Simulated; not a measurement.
# SiB4C: from a guess to a relaxed structure, part 3 of 4

Where does this trial cell of SiB4C go when cell and atoms are let free?

DFT PBE, scalar-relativistic, plane waves, PAW.

### 5 Relaxation on the finer mesh

The end of the coarse run is made exact in the group found at a tolerance of 0.06 Å and reduced to its primitive cell. The moments had died out, so spin is switched off.

Contents of input.yaml:

```yaml
crystal:
  lattice:
    - [2.9567689383, 0.0, 0.0]
    - [-1.4783844692, 2.5606370137, 0.0]
    - [0.0, 0.0, 6.2505049101]
  atoms:
    - { symbol: Si, position: [0.0, 0.0, 0.0] }
    - { symbol: B, position: [0.3333333333, 0.6666666667, 0.2583220548] }
    - { symbol: B, position: [0.3333333333, 0.6666666667, 0.7416779452] }
    - { symbol: B, position: [0.6666666667, 0.3333333333, 0.7416779452] }
    - { symbol: B, position: [0.6666666667, 0.3333333333, 0.2583220548] }
    - { symbol: C, position: [0.0, 0.0, 0.5] }
basis:
  ecutwfc: 420
kpoints:
  mp_grid: { grid: [12, 12, 6] }
hamiltonian:
  xc: pbe
scf:
  occupations: { method: gaussian, width: 0.1 }
output:
  forces: true
  stress: true
  eigenvalues: true
relax:
  adjacent_minimum: "off"
  f_tol: 0.01
  max_steps: 80
  cell: { stress_tol: 0.05 }
```

The run is started by

```sh
dft run input.yaml --threads 1 --pin off --max-ram 2560MiB --backend cpu --events-out ev --progress --plain --runs-dir out
```

Log:

```text
Warning: RAYON_NUM_THREADS=1 ignored (pool sized by the plan → 1); use --threads N
Engine: dft, x86_64-unknown-linux-gnu
Pseudopotentials: kind: paw
Pseudopotential: Si, paw, valence charge 4, recommended cutoff 420 eV (normal), Si.paw
Pseudopotential: B, paw, valence charge 3, recommended cutoff 420 eV (normal), B.paw
Pseudopotential: C, paw, valence charge 4, recommended cutoff 420 eV (normal), C.paw
Functional definition: PBE
  parameter kappa = 0.804
  parameter beta = 0.06672455060314922
  exchange = pbe_x(kappa = kappa, mu = beta*pi^2/3)
  correlation = pbe_c(beta = beta)
Crystal: 6 atoms, lattice volume = 47.324 Å³
Basis set: ecut = 420 eV, 921 PW (Γ), exchange–correlation on 40×40×90 points (8 copies of the dense FFT grid, shifted against one another)
Bands: 16, of which v1, the nominal top of the filled ones, is band 10 counted from 1 (9 counted from 0)
Symmetry: 24 space group operations
Space group: P6/mmm (ITA 191), of the structure as read, at distance tolerance 3.6e-5 Å
k-points: 76 of 864
Non-local potential: Si, projectors of the file, l = 0: 2, l = 1: 2, l = 2: 2
Non-local potential: B, projectors of the file, l = 0: 2, l = 1: 2, l = 2: 1
Non-local potential: C, projectors of the file, l = 0: 2, l = 1: 2, l = 2: 1
PAW form: soft (Blöchl's): semilocal exchange-correlation on the pseudo side does not see the compensation charge
PAW one-centre angular grid: Si, 110 points (default); XC on 64 Gauss nodes
PAW one-centre angular grid: B, 110 points (default); XC on 64 Gauss nodes
PAW one-centre angular grid: C, 110 points (default); XC on 64 Gauss nodes
Initial density: superposition of atomic densities (neutral atoms: chi_scale 0, normalization atom), corrected by the library's trained network
Initial wavefunctions: pseudopotential atomic-orbital guess
Functional: x = pbe(κ = 0.804, μ = 0.2195149727645171), c = pbe(β = 0.06672455060314922)
SCF iter   1: F=—  HF=-1502.744651 eV  |F-HF|=—  |Δ(HF+E_count)|=         —  Δρ=5.09e-3  dr2=1.13e-2  ethr=1.77e-3  ⟨swp⟩=5.4  Hψ=6874  notcnv=0
preconditioner: auto → none  [metal: Δε(μ)=0.043 eV  Ē_g=10.143 eV  σ=0.100 eV  W_gap=0.24  n_scr=4 (ndim 8)  ℏωp=24.1 eV  f_vac=0.000  D(μ)=1.23/eV (n_scr^D=4)  sad-step TF]
SCF iter   2: F=—  HF=-1502.744470 eV  |F-HF|=—  |Δ(HF+E_count)|=   1.81e-4  Δρ=3.13e-3  dr2=4.69e-3  ethr=5.63e-5  ⟨swp⟩=1.1  Hψ=1837  notcnv=0
SCF iter   3: F=—  HF=-1502.743749 eV  |F-HF|=—  |Δ(HF+E_count)|=   7.21e-4  Δρ=5.17e-4  dr2=6.61e-4  ethr=2.34e-5  ⟨swp⟩=2.4  Hψ=1847  notcnv=0
SCF iter   4: F=—  HF=-1502.743649 eV  |F-HF|=—  |Δ(HF+E_count)|=   1.00e-4  Δρ=2.07e-4  dr2=1.60e-5  ethr=3.30e-6  ⟨swp⟩=2.3  Hψ=1473  notcnv=0
SCF iter   5: F=—  HF=-1502.743642 eV  |F-HF|=—  |Δ(HF+E_count)|=   6.63e-6  Δρ=3.47e-5  dr2=5.46e-7  ethr=8.00e-8  ⟨swp⟩=2.3  Hψ=1751  notcnv=0
SCF iter   6: F=-1502.743643 eV  HF=-1502.743643 eV  |F-HF|=1.60e-8  |Δ(HF+E_count)|=   1.76e-7  Δρ=5.13e-6  dr2=2.47e-8  ethr=5.00e-10  ⟨swp⟩=7.5  Hψ=5842  notcnv=0
SCF 1 converged in 6 iterations: F = -1502.743643 eV  dr2 = 2.47e-8
relax step   1: F+E_penalty+E_count = -1502.74364263 eV  Δ(F+E_penalty+E_count) = +0.000e0 eV  max|allowed force component| = 4.815e-2 eV/Å  Δτ_max = 0.0000 Å  P = +1.865 GPa  Ω = 47.324 Å³  (6 SCF iters, dr2 threshold 1.00e-7 eV, accepted)
Crystal: 6 atoms, lattice volume = 47.652 Å³
Initial density: handed on by an earlier stage of this run
Initial wavefunctions: those handed on with the density
iter 1 solved again at ethr=1.98e-6 eV; its pass at ethr=3.10e-3 eV (dr2=3.96e-4 eV) is discarded
SCF iter   1: F=—  HF=-1502.747177 eV  |F-HF|=—  |Δ(HF+E_count)|=         —  Δρ=9.84e-4  dr2=3.95e-4  ethr=1.98e-6  ⟨swp⟩=2.5  Hψ=7484  notcnv=0
preconditioner: auto → none  [metal: Δε(μ)=0.047 eV  Ē_g=10.087 eV  σ=0.100 eV  W_gap=0.26  n_scr=4 (ndim 8)  ℏωp=24.1 eV  f_vac=0.000  D(μ)=1.29/eV (n_scr^D=4)]
SCF iter   2: F=—  HF=-1502.747069 eV  |F-HF|=—  |Δ(HF+E_count)|=   1.08e-4  Δρ=4.12e-4  dr2=9.72e-5  ethr=1.98e-6  ⟨swp⟩=2.2  Hψ=1971  notcnv=0
SCF iter   3: F=—  HF=-1502.747062 eV  |F-HF|=—  |Δ(HF+E_count)|=   7.49e-6  Δρ=1.21e-4  dr2=1.84e-5  ethr=4.86e-7  ⟨swp⟩=2.3  Hψ=1642  notcnv=0
iter 4 did not close the SCF: its close was put off for the readings that it lacked (scf_convergence_deferred on its scf_iter line)
SCF iter   4: F=-1502.747059 eV  HF=-1502.747059 eV  |F-HF|=8.18e-8  |Δ(HF+E_count)|=   2.50e-6  Δρ=4.14e-5  dr2=4.10e-7  ethr=9.18e-8  ⟨swp⟩=2.4  Hψ=1600  notcnv=0
iter 5 did not close the SCF: its close was put off for the readings that it lacked (scf_convergence_deferred on its scf_iter line)
SCF iter   5: F=-1502.747059 eV  HF=-1502.747059 eV  |F-HF|=1.23e-9  |Δ(HF+E_count)|=   1.23e-7  Δρ=2.81e-6  dr2=2.17e-9  ethr=2.05e-9  ⟨swp⟩=2.4  Hψ=1971  notcnv=0
SCF iter   6: F=-1502.747059 eV  HF=-1502.747059 eV  |F-HF|=6.30e-11  |Δ(HF+E_count)|=   2.40e-9  Δρ=3.68e-7  dr2=1.01e-10  ethr=1.08e-11  ⟨swp⟩=1.4  Hψ=4166  notcnv=0
SCF 2 converged in 6 iterations: F = -1502.747059 eV  dr2 = 1.01e-10
relax step   2: F+E_penalty+E_count = -1502.74705936 eV  Δ(F+E_penalty+E_count) = -3.417e-3 eV  max|allowed force component| = 3.565e-2 eV/Å  Δτ_max = 0.0009 Å  P = +1.096 GPa  Ω = 47.652 Å³  energy of the carried Pulay correction = -6.915e-4 eV  (6 SCF iters, dr2 threshold 6.00e-7 eV, accepted)
Crystal: 6 atoms, lattice volume = 47.999 Å³
iter 1 solved again at ethr=1.19e-5 eV; its pass at ethr=3.10e-3 eV (dr2=2.37e-3 eV) is discarded
SCF iter   1: F=—  HF=-1502.748713 eV  |F-HF|=—  |Δ(HF+E_count)|=         —  Δρ=1.49e-3  dr2=2.38e-3  ethr=1.19e-5  ⟨swp⟩=1.1  Hψ=6692  notcnv=0
preconditioner: auto → none  [metal: Δε(μ)=0.032 eV  Ē_g=10.028 eV  σ=0.100 eV  W_gap=0.18  n_scr=4 (ndim 8)  ℏωp=24.0 eV  f_vac=0.000  D(μ)=1.35/eV (n_scr^D=4)]
SCF iter   2: F=—  HF=-1502.748237 eV  |F-HF|=—  |Δ(HF+E_count)|=   4.76e-4  Δρ=5.96e-4  dr2=2.80e-4  ethr=1.19e-5  ⟨swp⟩=2.3  Hψ=1588  notcnv=0
SCF iter   3: F=—  HF=-1502.748166 eV  |F-HF|=—  |Δ(HF+E_count)|=   7.11e-5  Δρ=2.68e-4  dr2=6.26e-5  ethr=1.40e-6  ⟨swp⟩=2.4  Hψ=1728  notcnv=0
SCF iter   4: F=—  HF=-1502.748157 eV  |F-HF|=—  |Δ(HF+E_count)|=   9.11e-6  Δρ=5.65e-5  dr2=1.83e-6  ethr=3.13e-7  ⟨swp⟩=1.8  Hψ=1528  notcnv=0
iter 5 did not close the SCF: its close was put off for the readings that it lacked (scf_convergence_deferred on its scf_iter line)
SCF iter   5: F=-1502.748157 eV  HF=-1502.748157 eV  |F-HF|=1.35e-9  |Δ(HF+E_count)|=   2.61e-8  Δρ=4.79e-6  dr2=6.56e-9  ethr=9.13e-9  ⟨swp⟩=1.7  Hψ=1606  notcnv=0
SCF iter   6: F=-1502.748157 eV  HF=-1502.748157 eV  |F-HF|=1.71e-10  |Δ(HF+E_count)|=   3.67e-9  Δρ=7.81e-7  dr2=3.60e-10  ethr=3.28e-11  ⟨swp⟩=1.7  Hψ=4274  notcnv=0
SCF 3 converged in 6 iterations: F = -1502.748157 eV  dr2 = 3.60e-10
relax step   3: F+E_penalty+E_count = -1502.74815652 eV  Δ(F+E_penalty+E_count) = -1.097e-3 eV  max|allowed force component| = 8.742e-3 eV/Å  Δτ_max = 0.0054 Å  P = +0.104 GPa  Ω = 47.999 Å³  energy of the carried Pulay correction = -1.420e-3 eV  (6 SCF iters, dr2 threshold 6.00e-7 eV, accepted)
Crystal: 6 atoms, lattice volume = 48.036 Å³
iter 1 solved again at ethr=7.91e-7 eV; its pass at ethr=3.10e-3 eV (dr2=1.58e-4 eV) is discarded
SCF iter   1: F=—  HF=-1502.748167 eV  |F-HF|=—  |Δ(HF+E_count)|=         —  Δρ=3.63e-4  dr2=1.59e-4  ethr=7.91e-7  ⟨swp⟩=1.0  Hψ=6485  notcnv=0
preconditioner: auto → none  [metal: Δε(μ)=0.026 eV  Ē_g=10.025 eV  σ=0.100 eV  W_gap=0.15  n_scr=4 (ndim 8)  ℏωp=24.0 eV  f_vac=0.000  D(μ)=1.35/eV (n_scr^D=4)]
SCF iter   2: F=—  HF=-1502.748140 eV  |F-HF|=—  |Δ(HF+E_count)|=   2.70e-5  Δρ=1.40e-4  dr2=1.61e-5  ethr=7.91e-7  ⟨swp⟩=2.1  Hψ=1522  notcnv=0
SCF iter   3: F=—  HF=-1502.748126 eV  |F-HF|=—  |Δ(HF+E_count)|=   1.39e-5  Δρ=7.46e-5  dr2=3.26e-6  ethr=8.06e-8  ⟨swp⟩=2.4  Hψ=1685  notcnv=0
SCF iter   4: F=—  HF=-1502.748125 eV  |F-HF|=—  |Δ(HF+E_count)|=   3.37e-7  Δρ=3.38e-5  dr2=7.39e-7  ethr=1.63e-8  ⟨swp⟩=1.0  Hψ=1216  notcnv=0
SCF iter   5: F=—  HF=-1502.748125 eV  |F-HF|=—  |Δ(HF+E_count)|=   1.07e-7  Δρ=7.33e-6  dr2=3.48e-8  ethr=3.69e-9  ⟨swp⟩=1.2  Hψ=1273  notcnv=0
SCF iter   6: F=-1502.748125 eV  HF=-1502.748125 eV  |F-HF|=2.64e-10  |Δ(HF+E_count)|=   3.51e-9  Δρ=7.49e-7  dr2=3.89e-10  ethr=1.63e-10  ⟨swp⟩=4.3  Hψ=3805  notcnv=0
SCF 4 converged in 6 iterations: F = -1502.748125 eV  dr2 = 3.89e-10
relax step   4: F+E_penalty+E_count = -1502.74812530 eV  Δ(F+E_penalty+E_count) = +3.121e-5 eV  max|allowed force component| = 7.467e-4 eV/Å  Δτ_max = 0.0017 Å  P = -0.001 GPa  Ω = 48.036 Å³  energy of the carried Pulay correction = -1.497e-3 eV  (6 SCF iters, dr2 threshold 3.27e-8 eV, accepted)
Initial wavefunctions: pseudopotential atomic-orbital guess (no wavefunctions were taken with the density)
iter 1 solved again at ethr=5.59e-7 eV; its pass at ethr=3.10e-3 eV (dr2=1.12e-4 eV) is discarded
SCF iter   1: F=—  HF=-1502.749708 eV  |F-HF|=—  |Δ(HF+E_count)|=         —  Δρ=5.80e-5  dr2=2.50e-7  ethr=5.59e-7  ⟨swp⟩=2.8  Hψ=9573  notcnv=0
preconditioner: auto → none  [metal: Δε(μ)=0.024 eV  Ē_g=10.025 eV  σ=0.100 eV  W_gap=0.14  n_scr=4 (ndim 8)  ℏωp=24.0 eV  f_vac=0.000  D(μ)=1.35/eV (n_scr^D=4)]
SCF iter   2: F=—  HF=-1502.749698 eV  |F-HF|=—  |Δ(HF+E_count)|=   9.91e-6  Δρ=2.95e-5  dr2=5.35e-8  ethr=1.25e-9  ⟨swp⟩=2.1  Hψ=1947  notcnv=0
SCF iter   3: F=—  HF=-1502.749699 eV  |F-HF|=—  |Δ(HF+E_count)|=   2.79e-7  Δρ=2.89e-6  dr2=8.20e-9  ethr=2.68e-10  ⟨swp⟩=2.0  Hψ=1968  notcnv=0
SCF iter   4: F=—  HF=-1502.749699 eV  |F-HF|=—  |Δ(HF+E_count)|=  7.94e-10  Δρ=7.38e-7  dr2=5.14e-10  ethr=4.10e-11  ⟨swp⟩=2.2  Hψ=1562  notcnv=0
iter 5 did not close the SCF: its close was put off for the readings that it lacked (scf_convergence_deferred on its scf_iter line)
SCF iter   5: F=-1502.749699 eV  HF=-1502.749699 eV  |F-HF|=4.55e-12  |Δ(HF+E_count)|=  1.14e-12  Δρ=2.13e-7  dr2=8.60e-12  ethr=2.57e-12  ⟨swp⟩=2.2  Hψ=1624  notcnv=0
SCF iter   6: F=-1502.749699 eV  HF=-1502.749699 eV  |F-HF|=9.09e-13  |Δ(HF+E_count)|=  7.50e-12  Δρ=3.07e-8  dr2=1.54e-13  ethr=1.00e-12  ⟨swp⟩=2.7  Hψ=3928  notcnv=0
SCF 5 converged in 6 iterations: F = -1502.749699 eV  dr2 = 1.54e-13
relax step   5: F+E_penalty+E_count = -1502.74969867 eV  Δ(F+E_penalty+E_count) = -1.573e-3 eV  max|allowed force component| = 9.317e-4 eV/Å  Δτ_max = 0.0000 Å  P = +0.044 GPa  Ω = 48.036 Å³  stress off target by 5.39e-2 GPa  SCF on the basis re-selected at this cell (its energy is not comparable with the rows above)  (6 SCF iters)
basis re-selected at this cell: Δ(F+E_penalty+E_count) = -1.573e-3 eV, ΔP = +0.045 GPa vs the last step (what re-selecting the basis moved, of the pressure what is left beyond the Pulay correction that the steps carried, after the strain that the cell walked since its last selection, with what the two solves' SCF thresholds leave and, on support functions, any second-order correction that the steps lacked; it is no measure of the basis error at this ecutwfc). This SCF's stress stands 5.39e-2 GPa from its target on what of the cell is left free (relax.cell.stress_tol is 5.00e-2 GPa) and its largest allowed force component is 9.32e-4 eV/Å (relax.f_tol is 1.00e-2 eV/Å): not within both, so this SCF does not close the relaxation
Crystal: 6 atoms, lattice volume = 48.053 Å³
iter 1 solved again at ethr=1.80e-8 eV; its pass at ethr=3.10e-3 eV (dr2=3.61e-6 eV) is discarded
SCF iter   1: F=—  HF=-1502.749680 eV  |F-HF|=—  |Δ(HF+E_count)|=         —  Δρ=6.40e-5  dr2=3.63e-6  ethr=1.80e-8  ⟨swp⟩=1.0  Hψ=6495  notcnv=0
preconditioner: auto → none  [metal: Δε(μ)=0.023 eV  Ē_g=10.022 eV  σ=0.100 eV  W_gap=0.13  n_scr=4 (ndim 8)  ℏωp=24.0 eV  f_vac=0.000  D(μ)=1.36/eV (n_scr^D=4)]
SCF iter   2: F=—  HF=-1502.749668 eV  |F-HF|=—  |Δ(HF+E_count)|=   1.22e-5  Δρ=2.55e-5  dr2=4.98e-7  ethr=1.80e-8  ⟨swp⟩=2.4  Hψ=1650  notcnv=0
SCF iter   3: F=—  HF=-1502.749668 eV  |F-HF|=—  |Δ(HF+E_count)|=   1.00e-7  Δρ=1.12e-5  dr2=9.00e-8  ethr=2.49e-9  ⟨swp⟩=2.4  Hψ=1731  notcnv=0
iter 4 did not close the SCF: its close was put off for the readings that it lacked (scf_convergence_deferred on its scf_iter line)
SCF iter   4: F=-1502.749668 eV  HF=-1502.749668 eV  |F-HF|=1.57e-9  |Δ(HF+E_count)|=   1.27e-8  Δρ=2.33e-6  dr2=2.75e-9  ethr=4.50e-10  ⟨swp⟩=1.9  Hψ=1625  notcnv=0
iter 5 did not close the SCF: its close was put off for the readings that it lacked (scf_convergence_deferred on its scf_iter line)
SCF iter   5: F=-1502.749668 eV  HF=-1502.749668 eV  |F-HF|=3.41e-12  |Δ(HF+E_count)|=  3.00e-11  Δρ=1.75e-7  dr2=7.66e-12  ethr=1.37e-11  ⟨swp⟩=1.6  Hψ=1569  notcnv=0
SCF iter   6: F=-1502.749668 eV  HF=-1502.749668 eV  |F-HF|=4.55e-13  |Δ(HF+E_count)|=  5.91e-12  Δρ=2.71e-8  dr2=4.77e-13  ethr=1.00e-12  ⟨swp⟩=1.7  Hψ=2973  notcnv=0
SCF 6 converged in 6 iterations: F = -1502.749668 eV  dr2 = 4.77e-13
relax step   6: F+E_penalty+E_count = -1502.74966798 eV  Δ(F+E_penalty+E_count) = +3.069e-5 eV  max|allowed force component| = 2.495e-6 eV/Å  Δτ_max = 0.0002 Å  P = +0.002 GPa  Ω = 48.053 Å³  energy of the carried Pulay correction = -3.372e-5 eV  (6 SCF iters, dr2 threshold 7.25e-9 eV, accepted)
iter 1 solved again at ethr=5.53e-7 eV; its pass at ethr=3.10e-3 eV (dr2=1.11e-4 eV) is discarded
SCF iter   1: F=—  HF=-1502.749724 eV  |F-HF|=—  |Δ(HF+E_count)|=         —  Δρ=2.04e-6  dr2=7.03e-10  ethr=5.53e-7  ⟨swp⟩=2.8  Hψ=9591  notcnv=0
eigensolver tolerance schedule: the retry pair's looser diagonalisation over-reported the residual by 157255.59 of it (diagonalisation noise at an unbounded share of the residual, at the tolerance the schedule requests for it); recorded, not acted on — ethr = c·dr2/N_el stays at c = 1.0e-1
preconditioner: auto → none  [metal: Δε(μ)=0.022 eV  Ē_g=10.022 eV  σ=0.100 eV  W_gap=0.13  n_scr=4 (ndim 8)  ℏωp=24.0 eV  f_vac=0.000  D(μ)=1.36/eV (n_scr^D=4)]
SCF iter   2: F=—  HF=-1502.749715 eV  |F-HF|=—  |Δ(HF+E_count)|=   9.87e-6  Δρ=1.19e-6  dr2=2.95e-10  ethr=3.52e-12  ⟨swp⟩=3.3  Hψ=2788  notcnv=0
SCF iter   3: F=—  HF=-1502.749715 eV  |F-HF|=—  |Δ(HF+E_count)|=  1.16e-10  Δρ=7.94e-7  dr2=6.78e-11  ethr=1.47e-12  ⟨swp⟩=1.2  Hψ=1289  notcnv=0
iter 4 did not close the SCF: its close was put off for the readings that it lacked (scf_convergence_deferred on its scf_iter line)
SCF iter   4: F=-1502.749715 eV  HF=-1502.749715 eV  |F-HF|=1.21e-11  |Δ(HF+E_count)|=  1.46e-10  Δρ=1.54e-7  dr2=2.00e-11  ethr=1.00e-12  ⟨swp⟩=1.0  Hψ=1221  notcnv=0
iter 5 did not close the SCF: its close was put off for the readings that it lacked (scf_convergence_deferred on its scf_iter line)
SCF iter   5: F=-1502.749715 eV  HF=-1502.749715 eV  |F-HF|=4.55e-13  |Δ(HF+E_count)|=  1.59e-12  Δρ=3.56e-8  dr2=6.18e-13  ethr=1.00e-12  ⟨swp⟩=1.0  Hψ=1216  notcnv=0
iter 6 did not close the SCF: its close was put off for the readings that it lacked (scf_convergence_deferred on its scf_iter line)
SCF iter   6: F=-1502.749715 eV  HF=-1502.749715 eV  |F-HF|=9.09e-13  |Δ(HF+E_count)|=  6.82e-13  Δρ=1.67e-8  dr2=9.77e-14  ethr=1.00e-12  ⟨swp⟩=1.0  Hψ=1217  notcnv=0
iter 7 did not close the SCF: its close was put off for the readings that it lacked (scf_convergence_deferred on its scf_iter line)
SCF iter   7: F=-1502.749715 eV  HF=-1502.749715 eV  |F-HF|=4.55e-13  |Δ(HF+E_count)|=  6.82e-13  Δρ=9.06e-9  dr2=3.39e-14  ethr=1.00e-12  ⟨swp⟩=1.0  Hψ=1216  notcnv=0
SCF iter   8: F=-1502.749715 eV  HF=-1502.749715 eV  |F-HF|=0.00e0  |Δ(HF+E_count)|=  4.55e-13  Δρ=2.30e-9  dr2=1.52e-15  ethr=1.00e-12  ⟨swp⟩=1.3  Hψ=3034  notcnv=0
SCF 7 converged in 8 iterations: F = -1502.749715 eV  dr2 = 1.52e-15
relax step   7: F+E_penalty+E_count = -1502.74971462 eV  Δ(F+E_penalty+E_count) = -4.664e-5 eV  max|allowed force component| = 7.708e-6 eV/Å  Δτ_max = 0.0000 Å  P = +0.003 GPa  Ω = 48.053 Å³  stress off target by 4.16e-3 GPa  SCF on the basis re-selected at this cell (its energy is not comparable with the rows above)  (8 SCF iters)
basis re-selected at this cell: Δ(F+E_penalty+E_count) = -4.664e-5 eV, ΔP = +0.001 GPa vs the last step (what re-selecting the basis moved, of the pressure what is left beyond the Pulay correction that the steps carried, after the strain that the cell walked since its last selection, with what the two solves' SCF thresholds leave and, on support functions, any second-order correction that the steps lacked; it is no measure of the basis error at this ecutwfc). This SCF's stress stands 4.16e-3 GPa from its target on what of the cell is left free (relax.cell.stress_tol is 5.00e-2 GPa) and its largest allowed force component is 7.71e-6 eV/Å (relax.f_tol is 1.00e-2 eV/Å): within both
SCF converged after 8 iterations
Free energy (F): -1502.749715 eV
Harris-Foulkes:  -1502.749715 eV  (|F-HF|=0.00e0)
Internal energy: -1502.742933 eV  (E = F + TS)
E sigma→0 (E₀):  -1502.746324 eV
Entropy (-TS):   -0.006782 eV (-1.130 meV/atom)
Fermi energy:    11.118814 eV
--- Per-component energies (eV) ---
  E_band       = 86.533760
  E_kinetic    = 313.704848
  E_local      = -109.352263  (includes V_loc(G=0)·N_el)
  E_nonlocal   = 100.551581
  E_hartree    = 28.030217
  E_xc         = -230.931487
  E_vxc        = -257.864366  (∫ρ·V_xc dr)
  E_paw        = -923.604092  (= ΣΔE_a)
  E_vpaw       = -16.566471  (= ΣTr[D̂ρ^β])
  E_aug_tail   = -0.000003  (compensation charges beyond the density's cutoff)
  E_ewald      = -681.141734
  E_smearing   = -0.006782  (= −TS)
  E_closure    = 0.000000  (closes the sum)
  Σ components = -1502.749715   (vs F -1502.749715, Δ=0.00e0)
--- Forces (eV/Å), atoms counted from 1 ---
  atom   1  Si     0.00000000    -0.00000000     0.00000000
  atom   2  B      0.00000000     0.00000000     0.00000771
  atom   3  B      0.00000000     0.00000000    -0.00000771
  atom   4  B     -0.00000000    -0.00000000    -0.00000771
  atom   5  B     -0.00000000    -0.00000000     0.00000771
  atom   6  C      0.00000000     0.00000000     0.00000000
  max |Σ_I F_I| component: 2.08e-17 eV/Å
--- Stress (GPa, compression-positive) ---
        0.004158       0.000000      -0.000000
        0.000000       0.004158      -0.000000
       -0.000000      -0.000000       0.001086
  P = ⅓ Tr σ = 0.0031 GPa (0.031 kbar)
--- Band table (eV; the first three rows and the last of 76) ---
  k-point 0: bands = ["-5.4569", "-2.4856", "-2.0317", "5.7321", "8.3535", "10.0738", "10.0738", "10.7203", "10.7203", "11.2297", "11.2297", "15.2717", "15.2717", "15.8263", "15.9743", "16.6539"]
  k-point 1: bands = ["-5.3685", "-3.2457", "-1.1115", "4.8025", "9.3218", "10.1098", "10.1098", "10.6748", "10.6748", "11.2490", "11.2490", "14.9900", "14.9900", "15.0229", "16.6722", "17.0773"]
  k-point 2: bands = ["-5.1055", "-4.0245", "0.1302", "3.2886", "10.2068", "10.2068", "10.5585", "10.5585", "10.9184", "11.2894", "11.2894", "13.9840", "14.6156", "14.6156", "17.3400", "17.8059"]
  k-point 75: bands = ["0.0514", "1.3762", "1.7141", "1.7141", "2.1202", "2.1202", "6.2471", "8.0186", "8.0186", "8.1200", "8.8010", "8.8010", "14.7654", "16.9827", "16.9827", "17.0751"]
--- Relaxed structure (5 steps of the walk, 5 accepted, 2 SCFs on fresh bases) ---
  F+E_penalty+E_count = -1502.74971462 eV   max|allowed force component| = 7.708e-6 eV/Å   (the final SCF, on the basis selected at the relaxed cell)
  cell:  # Å, volume = 48.0529 Å³
    - [2.9626417295194325, 2.89247995794008e-11, -7.871685028567091e-35]
    - [-1.4813208647847662, 2.5657230000612317, -1.6515395101037097e-34]
    - [-1.6640463609766166e-34, -4.99213908292985e-34, 6.321647595440698]
  atoms:
    - { symbol: Si, position: [3.2839716905645406e-35, -3.342796576042185e-35, -9.395659794043514e-20] }
    - { symbol: B, position: [0.3333333333333333, 0.6666666666666666, 0.25963892734010996] }
    - { symbol: B, position: [0.3333333333333333, 0.6666666666666666, 0.74036107265989] }
    - { symbol: B, position: [0.6666666666666664, 0.3333333333333333, 0.74036107265989] }
    - { symbol: B, position: [0.6666666666666664, 0.3333333333333333, 0.25963892734010996] }
    - { symbol: C, position: [1.3358248417795144e-35, -2.4026350390187707e-35, 0.4999999999999999] }
```

Run time: 16 s. Hardware: 1 thread of Intel Xeon 6975P-C (Granite Rapids), shared host; peak memory 0.41 GiB.

Step by step:

```
step  energy from step 1 (eV/cell)  largest force component (eV/Å)  pressure (GPa)  volume (Å³)
   1                        0.0000                          0.0482            1.86        47.32
   2                       -0.0034                          0.0356            1.10        47.65
   3                       -0.0045                          0.0087            0.10        48.00
   4                       -0.0045                          0.0007            0.00        48.04
   5                       -0.0061                          0.0009            0.04        48.04
   6                       -0.0060                          0.0000            0.00        48.05
   7                       -0.0061                          0.0000            0.00        48.05
```

Step 1 is the start. Steps 5, 7 each repeat the geometry before them on a plane-wave basis chosen anew, so the energy can jump there without any move.

|  | before | after | change |
| --- | --- | --- | --- |
| a (Å) | 2.957 | 2.963 | +0.2 % |
| b (Å) | 2.957 | 2.963 | +0.2 % |
| c (Å) | 6.251 | 6.322 | +1.1 % |
| volume (Å³/atom) | 7.89 | 8.01 | +1.5 % |
| shortest distance (Å) | 1.707 | 1.710 | +0.2 % |
| space group (0.01 Å) | P6/mmm | P6/mmm | same |

The run keeps the 24 symmetry operations of the start, so it could not have lowered the symmetry.

(Continued in part 4 of 4.)
